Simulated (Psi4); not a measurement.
# CsNa (NaCs): TPSS/def2-TZVPPD (core potential), part 2 of 2

Psi4 1.11. The steps go on from the part before.

**3. The distorted shape at the same level**

File job.py:

```python
import psi4

psi4.set_memory('2200 MB')
psi4.set_num_threads(1)
psi4.set_output_file('psi4.out', False)

m = psi4.geometry("""
0 1
Na
Cs 1 5.8574
symmetry c1
""")

psi4.set_options({
    'puream': True,
    'e_convergence': 1e-09,
    'd_convergence': 1e-08,
    'scf_type': 'pk',
    'dft_radial_points': 99,
    'dft_spherical_points': 590,
})

energy_value, wavefunction = psi4.gradient("tpss/def2-TZVPPD", molecule=m, return_wfn=True)
psi4.oeprop(wavefunction, "MULLIKEN_CHARGES", "MAYER_INDICES", "LOWDIN_CHARGES")
print('gradient / Eh bohr^-1')
print(energy_value.np.round(6))
print(f'energy = {wavefunction.energy():.10f} Eh')
```

Started as:

```
$ python job.py
```

psi4.out:

```text
Psi4 1.11 release

gradient() will perform analytic gradient computation.

   => Loading Basis Set <=

    Name: DEF2-TZVPPD
    Role: ORBITAL
    Keyword: BASIS

    !!!  WARNING: ECP capability is in beta. Please check occupations closely.  !!!

         ---------------------------------------------------------
                                   SCF
                              RKS Reference
                        1 Threads,   2098 MiB Core
         ---------------------------------------------------------

  ==> Geometry <==

    Molecular point group: c1
    Full point group: C_inf_v

    Geometry (in Angstrom), charge = 0, multiplicity = 1:

       Center              X                  Y                   Z               Mass
    ------------   -----------------  -----------------  -----------------  -----------------
         NA           0.000000000000     0.000000000000    -4.993612941496    22.989769282000
         CS           0.000000000000     0.000000000000     0.863787058504   132.905451961000

  Running in c1 symmetry.

  Rotational constants: A = ************  B =      0.02507  C =      0.02507 [cm^-1]
  Rotational constants: A = ************  B =    751.55856  C =    751.55856 [MHz]
  Nuclear repulsion =    8.943992873344827

  Charge       = 0
  Multiplicity = 1
  Electrons    = 20
  Nalpha       = 10
  Nbeta        = 10

  ==> Algorithm <==

  SCF Algorithm Type is PK.
  DIIS enabled.
  MOM disabled.
  Fractional occupation disabled.
  Guess Type is SAD.
  Energy threshold   = 1.00e-09
  Density threshold  = 1.00e-08
  Integral threshold = 1.00e-12

  ==> Primary Basis <==

  Basis Set: DEF2-TZVPPD
    Blend: DEF2-TZVPPD
    Number of shells: 26
    Number of basis functions: 74
    Number of Cartesian functions: 83
    Spherical Harmonics?: true
    Max angular momentum: 3

  Core potential: DEF2-TZVPPD
    Number of shells: 4
    Number of ECP primitives: 10
    Number of ECP core electrons: 46
    Max angular momentum: 3

  ==> DFT Potential <==

   => LibXC <=

    Version 7.1.2

   => Composite Functional: TPSS <=

    TPSS Meta-GGA XC Functional

    Deriv               =              1
    GGA                 =           TRUE
    Meta                =           TRUE

    Exchange Hybrid     =          FALSE
    MP2 Hybrid          =          FALSE

   => Exchange Functionals <=

    1.0000   XC_MGGA_X_TPSS

   => Correlation Functionals <=

    1.0000   XC_MGGA_C_TPSS

   => LibXC Density Thresholds  <==

    XC_MGGA_C_TPSS:  1.00E-15
    XC_MGGA_X_TPSS:  1.00E-15

   => Molecular Quadrature <=

    Radial Scheme          =       TREUTLER
    Pruning Scheme         =           NONE
    Nuclear Scheme         =       TREUTLER

    Blocking Scheme        =         OCTREE
    BS radius alpha        =              1
    Pruning alpha          =              1
    Radial Points          =             99
    Spherical Points       =            590
    Total Points           =         111269
    Total Blocks           =           1157
    Max Points             =            256
    Max Functions          =             73
    Weights Tolerance      =       1.00E-15

  ==> Integral Setup <==

  Using in-core PK algorithm.
   Calculation information:
      Number of atoms:                   2
      Number of AO shells:              26
      Number of primitives:             44
      Number of atomic orbitals:        83
      Number of basis functions:        74

      Integral cutoff                 1.00e-12
      Number of threads:                 1

  Performing in-core PK
  Using 7703400 doubles for integral storage.
  We computed 53930 shell quartets total.
  Whereas there are 61776 unique shell quartets.

  ==> DiskJK: Disk-Based J/K Matrices <==

    J tasked:                  Yes
    K tasked:                   No
    wK tasked:                  No
    Memory [MiB]:             1145
    Schwarz Cutoff:          1E-12

  Cached 100.0% of DFT collocation blocks in 0.418 [GiB].

  Minimum eigenvalue in the overlap matrix is 9.0048453557E-03.
  Reciprocal condition number of the overlap matrix is 2.3836892998E-03.
    Using symmetric orthogonalization.

  ==> Pre-Iterations <==

  SCF Guess: Superposition of Atomic Densities via on-the-fly atomic UHF (no occupation information).

   -------------------------
    Irrep   Nso     Nmo
   -------------------------
     A         74      74
   -------------------------
    Total      74      74
   -------------------------

  ==> Iterations <==

                        Total Energy        Delta E     RMS |[F,P]|

   @RKS iter SAD:  -182.01275043410845   -1.82013e+02   0.00000e+00
   @RKS iter   1:  -182.40430067597813   -3.91550e-01   1.98954e-03 DIIS/ADIIS
   @RKS iter   2:  -182.27609576658338    1.28205e-01   2.69609e-03 DIIS/ADIIS
   @RKS iter   3:  -182.40876983558508   -1.32674e-01   1.35664e-03 DIIS/ADIIS
   @RKS iter   4:  -182.42379895949301   -1.50291e-02   7.88338e-04 DIIS/ADIIS
   @RKS iter   5:  -182.42136034864259    2.43861e-03   7.97817e-04 DIIS/ADIIS
   @RKS iter   6:  -182.44179895898966   -2.04386e-02   2.46463e-04 DIIS/ADIIS
   @RKS iter   7:  -182.43881735730943    2.98160e-03   4.07891e-04 DIIS/ADIIS
   @RKS iter   8:  -182.43881894059109   -1.58328e-06   4.07381e-04 DIIS/ADIIS
   @RKS iter   9:  -182.43669916641238    2.11977e-03   4.92233e-04 DIIS/ADIIS
   @RKS iter  10:  -182.44305080945102   -6.35164e-03   1.16936e-04 DIIS/ADIIS
   @RKS iter  11:  -182.44344679145027   -3.95982e-04   9.05948e-06 DIIS
   @RKS iter  12:  -182.44344837849602   -1.58705e-06   1.76248e-06 DIIS
   @RKS iter  13:  -182.44344844893365   -7.04376e-08   6.69492e-07 DIIS
   @RKS iter  14:  -182.44344845983329   -1.08996e-08   1.49102e-07 DIIS
   @RKS iter  15:  -182.44344846043921   -6.05922e-10   1.75525e-08 DIIS
   @RKS iter  16:  -182.44344846044734   -8.12861e-12   3.33857e-09 DIIS
  Energy and wave function converged.

  ==> Post-Iterations <==

   Electrons on quadrature grid:
      Ntotal   =   20.0000000446 ; deviation = 4.457e-08

    Orbital Energies [Eh]
    ---------------------

    Doubly Occupied:

       1A    -38.121451     2A     -2.088746     3A     -1.037353
       4A     -1.037353     5A     -1.036973     6A     -1.025065
       7A     -0.522299     8A     -0.522299     9A     -0.519885
      10A     -0.085678

    Virtual:

      11A     -0.068740    12A     -0.028221    13A     -0.026817
      14A     -0.026817    15A     -0.018534    16A     -0.018534
      17A     -0.015537    18A     -0.010911    19A     -0.010911
      20A      0.001180    21A      0.001180    22A      0.008001
      23A      0.015387    24A      0.031634    25A      0.031634
      26A      0.035502    27A      0.036847    28A      0.036847
      29A      0.038421    30A      0.038421    31A      0.045440
      32A      0.055274    33A      0.057861    34A      0.057861
      35A      0.085494    36A      0.195559    37A      0.195559
      38A      0.197227    39A      0.197228    40A      0.197561
      41A      0.208031    42A      0.208031    43A      0.232190
      44A      0.305573    45A      0.305573    46A      0.311080
      47A      0.311080    48A      0.334423    49A      0.446308
      50A      0.448354    51A      0.448354    52A      0.488893
      53A      0.929263    54A      0.929263    55A      0.930430
      56A      0.930432    57A      0.931203    58A      0.931203
      59A      0.931725    60A      1.035175    61A      1.035185
      62A      1.040638    63A      1.040638    64A      1.061461
      65A      1.198691    66A      1.198691    67A      1.212365
      68A      3.410415    69A      5.636101    70A      5.636102
      71A      5.637936    72A      5.637936    73A      5.644780
      74A     19.823013

    Final Occupation by Irrep:
              A
    DOCC [    10 ]
    NA   [    10 ]
    NB   [    10 ]

  @RKS Final Energy:  -182.44344846044734

   => Energetics <=

    Nuclear Repulsion Energy =              8.9439928733448273
    One-Electron Energy =                -278.7750989758002902
    Two-Electron Energy =                 104.9451725362722243
    DFT Exchange-Correlation Energy =     -17.5575148942641093
    Empirical Dispersion Energy =           0.0000000000000000
    VV10 Nonlocal Energy =                  0.0000000000000000
    Total Energy =                       -182.4434484604473425

Computation Completed

Properties will be evaluated at   0.000000,   0.000000,   0.000000 [a0]

Properties computed using the SCF density matrix

 Multipole Moments:

 ------------------------------------------------------------------------------------
     Multipole            Electronic (a.u.)      Nuclear  (a.u.)        Total (a.u.)
 ------------------------------------------------------------------------------------

 L = 1.  Multiply by 2.5417464519 to convert [e a0] to [Debye]
 Dipole X            :         -0.0000001            0.0000000           -0.0000001
 Dipole Y            :         -0.0000001            0.0000000           -0.0000001
 Dipole Z            :         91.5866078          -89.1112805            2.4753273
 Magnitude           :                                                    2.4753273

 ------------------------------------------------------------------------------------

	total time  =         21 seconds =       0.35 minutes

         ------------------------------------------------------------
                                   SCF GRAD
         ------------------------------------------------------------

  ==> Geometry <==

    Molecular point group: c1
    Full point group: C_inf_v

    Geometry (in Angstrom), charge = 0, multiplicity = 1:

       Center              X                  Y                   Z               Mass
    ------------   -----------------  -----------------  -----------------  -----------------
         NA           0.000000000000     0.000000000000    -4.993612941496    22.989769282000
         CS           0.000000000000     0.000000000000     0.863787058504   132.905451961000

  Nuclear repulsion =    8.943992873344827

  ==> Basis Set <==

  Basis Set: DEF2-TZVPPD
    Blend: DEF2-TZVPPD
    Number of shells: 26
    Number of basis functions: 74
    Number of Cartesian functions: 83
    Spherical Harmonics?: true
    Max angular momentum: 3

  Core potential: DEF2-TZVPPD
    Number of shells: 4
    Number of ECP primitives: 10
    Number of ECP core electrons: 46
    Max angular momentum: 3

  ==> DirectJKGrad: Integral-Direct SCF Gradients <==

    Gradient:                    1
    J tasked:                  Yes
    K tasked:                   No
    wK tasked:                  No
    Integrals threads:           1
    Schwarz Cutoff:          1E-12

  ==> DFT Potential <==

   => LibXC <=

    Version 7.1.2

   => Composite Functional: TPSS <=

    TPSS Meta-GGA XC Functional

    Deriv               =              1
    GGA                 =           TRUE
    Meta                =           TRUE

    Exchange Hybrid     =          FALSE
    MP2 Hybrid          =          FALSE

   => Exchange Functionals <=

    1.0000   XC_MGGA_X_TPSS

   => Correlation Functionals <=

    1.0000   XC_MGGA_C_TPSS

   => LibXC Density Thresholds  <==

    XC_MGGA_C_TPSS:  1.00E-15
    XC_MGGA_X_TPSS:  1.00E-15

   => Molecular Quadrature <=

    Radial Scheme          =       TREUTLER
    Pruning Scheme         =           NONE
    Nuclear Scheme         =       TREUTLER

    Blocking Scheme        =         OCTREE
    BS radius alpha        =              1
    Pruning alpha          =              1
    Radial Points          =             99
    Spherical Points       =            590
    Total Points           =         111269
    Total Blocks           =           1157
    Max Points             =            256
    Max Functions          =             73
    Weights Tolerance      =       1.00E-15

  -Total Gradient:
     Atom            X                  Y                   Z
    ------   -----------------  -----------------  -----------------
       1        0.000000000012     0.000000000020    -0.005121409874
       2       -0.000000000010    -0.000000000017     0.005144794503

	total time  =          5 seconds =       0.08 minutes

Properties will be evaluated at   0.000000,   0.000000,   0.000000 [a0]
OEProp: No title given, name of density matrix used for the following properties is 'SCF density'
  Mulliken Charges: (a.u.)
   Center  Symbol    Alpha    Beta     Spin     Total
       1    NA     5.60272  5.60272  0.00000 -0.20544
       2    CS     4.39728  4.39728  0.00000  0.20544

   Total alpha = 10.00000, Total beta = 10.00000, Total charge =  0.00000

  Lowdin Charges: (a.u.)
   Center  Symbol    Alpha    Beta     Spin     Total
       1    NA     5.55396  5.55396  0.00000 -0.10793
       2    CS     4.44604  4.44604  0.00000  0.10793

  Total alpha = 10.00000, Total beta = 10.00000, Total charge = -0.00000

  Mayer Bond Indices:

  Irrep: 1 Size: 2 x 2

                 1                   2

    1     0.00000000000000     0.95991548778256
    2     0.95991548778256     0.00000000000000

  Atomic Valences:

 #  #
 Irrep: 1
      1:    0.959915487782562
      2:    0.959915487782562
```

Standard output:

```text
gradient / Eh bohr^-1
[[ 0.        0.       -0.005121]
 [-0.       -0.        0.005145]]
energy = -182.4434484604 Eh
```

It took 29 s on 1 thread of Intel Xeon at 2.50GHz (Skylake/Cascade Lake), shared host; peak memory 0.72 GiB.

**4. Outcome**

This closing draws on all 2 parts.

Level: TPSS/def2-TZVPPD (core potential).

| quantity | value |
| --- | --- |
| first shape: total energy | -182.45904 Eh |
| first shape: dipole moment | 4.78 D |
| first shape: HOMO energy | -2.50 eV |
| first shape: LUMO energy | -1.43 eV |
| first shape: HOMO–LUMO gap | 1.06 eV |
| first shape: largest force on an atom | 0.049 eV/Å |
| distorted shape: total energy | -182.44345 Eh |
| distorted shape: dipole moment | 6.29 D |
| distorted shape: HOMO energy | -2.33 eV |
| distorted shape: LUMO energy | -1.87 eV |
| distorted shape: HOMO–LUMO gap | 0.46 eV |
| distorted shape: largest force on an atom | 0.265 eV/Å |
| energy change with the Na1–Cs2 bond stretched from 3.905 to 5.857 Å | 0.424 eV |

With the Na1–Cs2 bond stretched from 3.905 to 5.857 Å the energy rises by 0.42 eV (9.8 kcal/mol). The first shape isn't relaxed at this level, so the change isn't measured from a minimum. A restricted reference can't describe the breaking bond well at this length.
